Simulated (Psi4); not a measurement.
# BNH2Cl2 (BCl2(NH2)): HSE06/6-311+G(d,p), part 2 of 2

Psi4 1.11.

## Step 3: The doublet cation: a single-point energy at UHSE06/6-311+G(d,p)

job.py reads:

```python
import psi4

psi4.set_memory('1600 MB')
psi4.set_num_threads(1)
psi4.set_output_file('bcl2h2n.out', False)

mol = psi4.geometry("""
1 2
B      0.292890     0.511460     0.004020
Cl     1.965580     0.537960     0.461330
Cl    -0.517930     1.975810    -0.445570
N     -0.398200    -0.689810    -0.003320
H     -1.366870    -0.767900    -0.264590
H      0.024530    -1.567520     0.248130
symmetry c1
""")

options = {'basis': '6-311+G**', 'reference': 'uks', 'puream': True, 'e_convergence': 1e-09, 'd_convergence': 1e-08, 'scf_type': 'pk', 'dft_radial_points': 99, 'dft_spherical_points': 590, 'maxiter': 200}
psi4.set_options(options)

E = psi4.energy('HSE06')
print(f'total energy {E:.8f} hartree = {E * 27.211386:.5f} eV')
```

On the command line:

```sh
$ python job.py
```

bcl2h2n.out:

```text
Psi4 1.11 release

   => Loading Basis Set <=

    Name: 6-311+G**
    Role: ORBITAL
    Keyword: BASIS

         ---------------------------------------------------------
                                   SCF
                              UKS Reference
                        1 Threads,   1525 MiB Core
         ---------------------------------------------------------

  ==> Geometry <==

    Molecular point group: c1
    Full point group: C1

    Geometry (in Angstrom), charge = 1, multiplicity = 2:

       Center              X                  Y                   Z               Mass
    ------------   -----------------  -----------------  -----------------  -----------------
         B           -0.190974812760    -0.329262932531    -0.001469439349    11.009305360000
         CL           1.481715187240    -0.302762932531     0.455840560651    34.968852682000
         CL          -1.001794812760     1.135087067469    -0.451059439349    34.968852682000
         N           -0.882064812760    -1.530532932531    -0.008809439349    14.003074004430
         H           -1.850734812760    -1.608622932531    -0.270079439349     1.007825032230
         H           -0.459334812760    -2.408242932531     0.242640560651     1.007825032230

  Running in c1 symmetry.

  Rotational constants: A =      0.23331  B =      0.10549  C =      0.07265 [cm^-1]
  Rotational constants: A =   6994.47681  B =   3162.59180  C =   2177.86078 [MHz]
  Nuclear repulsion =  184.008206029430141

  Charge       = 1
  Multiplicity = 2
  Electrons    = 47
  Nalpha       = 24
  Nbeta        = 23

  ==> Algorithm <==

  SCF Algorithm Type is PK.
  DIIS enabled.
  MOM disabled.
  Fractional occupation disabled.
  Guess Type is SAD.
  Energy threshold   = 1.00e-09
  Density threshold  = 1.00e-08
  Integral threshold = 1.00e-12

  ==> Primary Basis <==

  Basis Set: 6-311+G**
    Blend: 6-311+G**
    Number of shells: 56
    Number of basis functions: 116
    Number of Cartesian functions: 120
    Spherical Harmonics?: true
    Max angular momentum: 2

  ==> DFT Potential <==

   => LibXC <=

    Version 7.1.2

   => Composite Functional: HSE06 <=

    HSE06 Hyb-GGA Exchange-Correlation Functional

    Deriv               =              1
    GGA                 =           TRUE
    Meta                =          FALSE

    Exchange Hybrid     =           TRUE
    MP2 Hybrid          =          FALSE

   => Exchange Functionals <=

    1.0000   short-range part of the PBE (default w=0 gives PBEh) [omega = 0.1100]
    -0.2500   short-range part of the PBE (default w=0 gives PBEh) [omega = 0.1100]

   => Exact (HF) Exchange <=

    -0.2500            HF,LR [omega = 0.1100]
    0.2500               HF

   => Correlation Functionals <=

    1.0000   Perdew, Burke & Ernzerhof

   => LibXC Density Thresholds  <==

    XC_HYB_GGA_XC_HSE06:  1.00E-15

   => Molecular Quadrature <=

    Radial Scheme          =       TREUTLER
    Pruning Scheme         =           NONE
    Nuclear Scheme         =       TREUTLER

    Blocking Scheme        =         OCTREE
    BS radius alpha        =              1
    Pruning alpha          =              1
    Radial Points          =             99
    Spherical Points       =            590
    Total Points           =         336659
    Total Blocks           =           2492
    Max Points             =            256
    Max Functions          =            108
    Weights Tolerance      =       1.00E-15

  ==> Integral Setup <==

  Using in-core PK algorithm.
   Calculation information:
      Number of atoms:                   6
      Number of AO shells:              56
      Number of primitives:            102
      Number of atomic orbitals:       120
      Number of basis functions:       116

      Integral cutoff                 1.00e-12
      Number of threads:                 1

  Performing in-core PK
  Using 69084873 doubles for integral storage.
  We computed 1081831 shell quartets total.
  Whereas there are 1274406 unique shell quartets.

  Computing range-separated integrals for PK
  We computed 1081831 wK shell quartets total.
  Whereas there are 1274406 wK unique shell quartets.

  ==> DiskJK: Disk-Based J/K Matrices <==

    J tasked:                  Yes
    K tasked:                  Yes
    wK tasked:                 Yes
    Omega:               1.100E-01
    Memory [MiB]:             1029
    Schwarz Cutoff:          1E-12

  Cached 12.5% of DFT collocation blocks in 0.107 [GiB].

  Minimum eigenvalue in the overlap matrix is 1.5461481484E-03.
  Reciprocal condition number of the overlap matrix is 1.8844246565E-04.
    Using symmetric orthogonalization.

  ==> Pre-Iterations <==

  SCF Guess: Superposition of Atomic Densities via on-the-fly atomic UHF (no occupation information).

   -------------------------
    Irrep   Nso     Nmo
   -------------------------
     A        116     116
   -------------------------
    Total     116     116
   -------------------------

  ==> Iterations <==

                        Total Energy        Delta E     RMS |[F,P]|

   @UKS iter SAD: -1000.75133249103101   -1.00075e+03   0.00000e+00
   @UKS iter   1: -1000.30104551009026    4.50287e-01   7.53352e-03 DIIS/ADIIS
   @UKS iter   2:  -999.38621187946546    9.14834e-01   1.24054e-02 DIIS/ADIIS
   @UKS iter   3: -1000.58628819011540   -1.20008e+00   2.11050e-03 DIIS/ADIIS
   @UKS iter   4: -1000.54245904702304    4.38291e-02   3.35038e-03 DIIS/ADIIS
   @UKS iter   5: -1000.60582241101940   -6.33634e-02   1.95903e-03 DIIS/ADIIS
   @UKS iter   6: -1000.63502063530598   -2.91982e-02   6.94872e-04 DIIS/ADIIS
   @UKS iter   7: -1000.63889121483567   -3.87058e-03   1.95473e-04 DIIS/ADIIS
   @UKS iter   8: -1000.63918114748901   -2.89933e-04   2.82381e-05 DIIS
   @UKS iter   9: -1000.63918868761493   -7.54013e-06   2.00430e-05 DIIS
   @UKS iter  10: -1000.63918957175883   -8.84144e-07   1.88012e-05 DIIS
   @UKS iter  11: -1000.63919298061103   -3.40885e-06   5.02084e-06 DIIS
   @UKS iter  12: -1000.63919329212263   -3.11512e-07   6.92381e-07 DIIS
   @UKS iter  13: -1000.63919336308015   -7.09575e-08   5.26317e-07 DIIS
   @UKS iter  14: -1000.63919344807073   -8.49906e-08   3.60584e-07 DIIS
   @UKS iter  15: -1000.63919353412643   -8.60557e-08   1.42459e-07 DIIS
   @UKS iter  16: -1000.63919352636333    7.76311e-09   3.83804e-08 DIIS
   @UKS iter  17: -1000.63919353362428   -7.26095e-09   1.65398e-08 DIIS
   @UKS iter  18: -1000.63919353362689   -2.61480e-12   7.28143e-09 DIIS
  Energy and wave function converged.

  ==> Post-Iterations <==

   Electrons on quadrature grid:
      Nalpha   =   23.9999998870 ; deviation = -1.130e-07
      Nbeta    =   22.9999999046 ; deviation = -9.539e-08
      Ntotal   =   46.9999997916 ; deviation = -2.084e-07

   @Spin Contamination Metric:   1.308735417E-02
   @S^2 Expected:                7.500000000E-01
   @S^2 Observed:                7.630873542E-01
   @S   Expected:                5.000000000E-01
   @S   Observed:                5.000000000E-01

    Orbital Energies [Eh]
    ---------------------

    Alpha Occupied:

       1A   -101.951989     2A   -101.951800     3A    -14.728180
       4A     -9.756043     5A     -9.755875     6A     -7.487876
       7A     -7.487719     8A     -7.486647     9A     -7.486450
      10A     -7.480316    11A     -7.480158    12A     -7.102594
      13A     -1.234128    14A     -1.093940    15A     -1.065445
      16A     -0.838441    17A     -0.831667    18A     -0.693396
      19A     -0.682522    20A     -0.637947    21A     -0.581635
      22A     -0.561394    23A     -0.554846    24A     -0.530357

    Alpha Virtual:

      25A     -0.248721    26A     -0.198361    27A     -0.156047
      28A     -0.144016    29A     -0.117653    30A     -0.112805
      31A     -0.111109    32A     -0.070859    33A     -0.067444
      34A     -0.051025    35A     -0.043184    36A     -0.039927
      37A     -0.032983    38A     -0.024071    39A     -0.006782
      40A     -0.006660    41A      0.015250    42A      0.019292
      43A      0.021757    44A      0.028009    45A      0.047303
      46A      0.102560    47A      0.178287    48A      0.213383
      49A      0.218946    50A      0.271174    51A      0.278184
      52A      0.291076    53A      0.298104    54A      0.316754
      55A      0.326265    56A      0.340759    57A      0.345043
      58A      0.366330    59A      0.408964    60A      0.461958
      61A      0.487332    62A      0.530797    63A      0.587783
      64A      0.624121    65A      0.627290    66A      0.629487
      67A      0.647197    68A      0.679230    69A      0.683899
      70A      0.716657    71A      0.753130    72A      0.774626
      73A      0.847965    74A      0.862637    75A      0.888492
      76A      1.037365    77A      1.094019    78A      1.177879
      79A      1.297376    80A      1.313513    81A      1.341156
      82A      1.360335    83A      1.480361    84A      1.614587
      85A      1.780911    86A      1.816651    87A      2.023117
      88A      2.061848    89A      2.077490    90A      2.091837
      91A      2.098059    92A      2.116447    93A      2.128369
      94A      2.152336    95A      2.261958    96A      2.315861
      97A      2.394353    98A      2.530818    99A      2.555127
     100A      2.712949   101A      2.903382   102A      3.487897
     103A      4.312952   104A      4.445834   105A      9.521962
     106A      9.666996   107A     14.231269   108A     25.654910
     109A     25.731283   110A     25.756510   111A     25.815548
     112A     26.077281   113A     26.222445   114A     35.315248
     115A    215.686968   116A    215.847755

    Beta Occupied:

       1A   -101.950568     2A   -101.950393     3A    -14.711428
       4A     -9.754636     5A     -9.754481     6A     -7.486990
       7A     -7.486841     8A     -7.481858     9A     -7.481708
      10A     -7.479538    11A     -7.479388    12A     -7.104464
      13A     -1.192441    14A     -1.083219    15A     -1.056032
      16A     -0.827909    17A     -0.819857    18A     -0.689871
      19A     -0.635374    20A     -0.606114    21A     -0.557081
      22A     -0.528090    23A     -0.526793

    Beta Virtual:

      24A     -0.488537    25A     -0.236502    26A     -0.192881
      27A     -0.154162    28A     -0.143588    29A     -0.116812
      30A     -0.110601    31A     -0.106977    32A     -0.068401
      33A     -0.066095    34A     -0.043059    35A     -0.041450
      36A     -0.036949    37A     -0.030597    38A     -0.023773
      39A     -0.005816    40A     -0.004214    41A      0.017420
      42A      0.020138    43A      0.028486    44A      0.030734
      45A      0.051776    46A      0.103805    47A      0.175265
      48A      0.215117    49A      0.222162    50A      0.272467
      51A      0.280935    52A      0.291693    53A      0.303749
      54A      0.323756    55A      0.327873    56A      0.344449
      57A      0.346638    58A      0.374691    59A      0.410126
      60A      0.474218    61A      0.493896    62A      0.577699
      63A      0.596810    64A      0.632805    65A      0.635598
      66A      0.639479    67A      0.660149    68A      0.682287
      69A      0.686100    70A      0.722785    71A      0.762440
      72A      0.792042    73A      0.866385    74A      0.873948
      75A      0.890769    76A      1.040547    77A      1.097536
      78A      1.181838    79A      1.295936    80A      1.316835
      81A      1.343692    82A      1.369231    83A      1.487698
      84A      1.611539    85A      1.809216    86A      1.817835
      87A      2.042604    88A      2.062009    89A      2.095396
      90A      2.100917    91A      2.117987    92A      2.130416
      93A      2.154634    94A      2.166067    95A      2.268887
      96A      2.316088    97A      2.401870    98A      2.532056
      99A      2.563287   100A      2.740306   101A      2.910288
     102A      3.564609   103A      4.326538   104A      4.463002
     105A      9.524667   106A      9.669683   107A     14.228899
     108A     25.659576   109A     25.735924   110A     25.757208
     111A     25.816219   112A     26.078027   113A     26.223203
     114A     35.334684   115A    215.687994   116A    215.848780

    Final Occupation by Irrep:
              A
    DOCC [    23 ]
    SOCC [     1 ]
    NA   [    24 ]
    NB   [    23 ]

  @UKS Final Energy: -1000.63919353362689

   => Energetics <=

    Nuclear Repulsion Energy =            184.0082060294301414
    One-Electron Energy =               -1734.2000034040615901
    Two-Electron Energy =                 601.3767246548970888
    DFT Exchange-Correlation Energy =     -51.8241208138924918
    Empirical Dispersion Energy =           0.0000000000000000
    VV10 Nonlocal Energy =                  0.0000000000000000
    Total Energy =                      -1000.6391935336268944

  UHF NO Occupations:
  HONO-2 :   22  A 1.9993805
  HONO-1 :   23  A 1.9945684
  HONO-0 :   24  A 1.0000000
  LUNO+0 :   25  A 0.0054316
  LUNO+1 :   26  A 0.0006195
  LUNO+2 :   27  A 0.0001571
  LUNO+3 :   28  A 0.0001337

Computation Completed

Properties will be evaluated at   0.000000,   0.000000,   0.000000 [a0]

Properties computed using the SCF density matrix

 Multipole Moments:

 ------------------------------------------------------------------------------------
     Multipole            Electronic (a.u.)      Nuclear  (a.u.)        Total (a.u.)
 ------------------------------------------------------------------------------------

 L = 1.  Multiply by 2.5417464519 to convert [e a0] to [Debye]
 Dipole X            :          1.2408496           -2.4202686           -1.1794191
 Dipole Y            :          2.1589785           -4.2091774           -2.0501989
 Dipole Z            :          0.0150286           -0.0286730           -0.0136444
 Magnitude           :                                                    2.3652761

 ------------------------------------------------------------------------------------

	total time  =         43 seconds =       0.72 minutes
```

On the terminal:

```text
total energy -1000.63919353 hartree = -27228.77934 eV
```

Wall time 44 s (1 thread of Intel Xeon 6975P-C (Granite Rapids), shared host); peak memory 0.86 GiB.

## Step 4: Results

The summary covers parts 1 to 2.

At HSE06/6-311+G**:

```
                                          quantity           value
                     singlet BNH2Cl2: total energy  -1001.03379 Eh
                    singlet BNH2Cl2: dipole moment          2.80 D
                      singlet BNH2Cl2: HOMO energy        -8.17 eV
                      singlet BNH2Cl2: LUMO energy        -0.47 eV
                    singlet BNH2Cl2: HOMO–LUMO gap         7.70 eV
         singlet BNH2Cl2: largest force on an atom      0.873 eV/Å
                      doublet cation: total energy  -1000.63919 Eh
doublet cation: HOMO energy (highest over α and β)       -14.33 eV
 doublet cation: LUMO energy (lowest over α and β)       -13.29 eV
                              doublet cation: ⟨S²⟩           0.763
vertical ionisation energy (to the doublet cation)       10.737 eV
```

The vertical ionisation energy comes to 10.74 eV (1036 kJ/mol). The largest force (singlet BNH2Cl2) is 0.87 eV/Å: the shape isn't a stationary point for this species at this level. The negative HOMO energy of the first species, 8.17 eV, lies 2.56 eV below that difference.
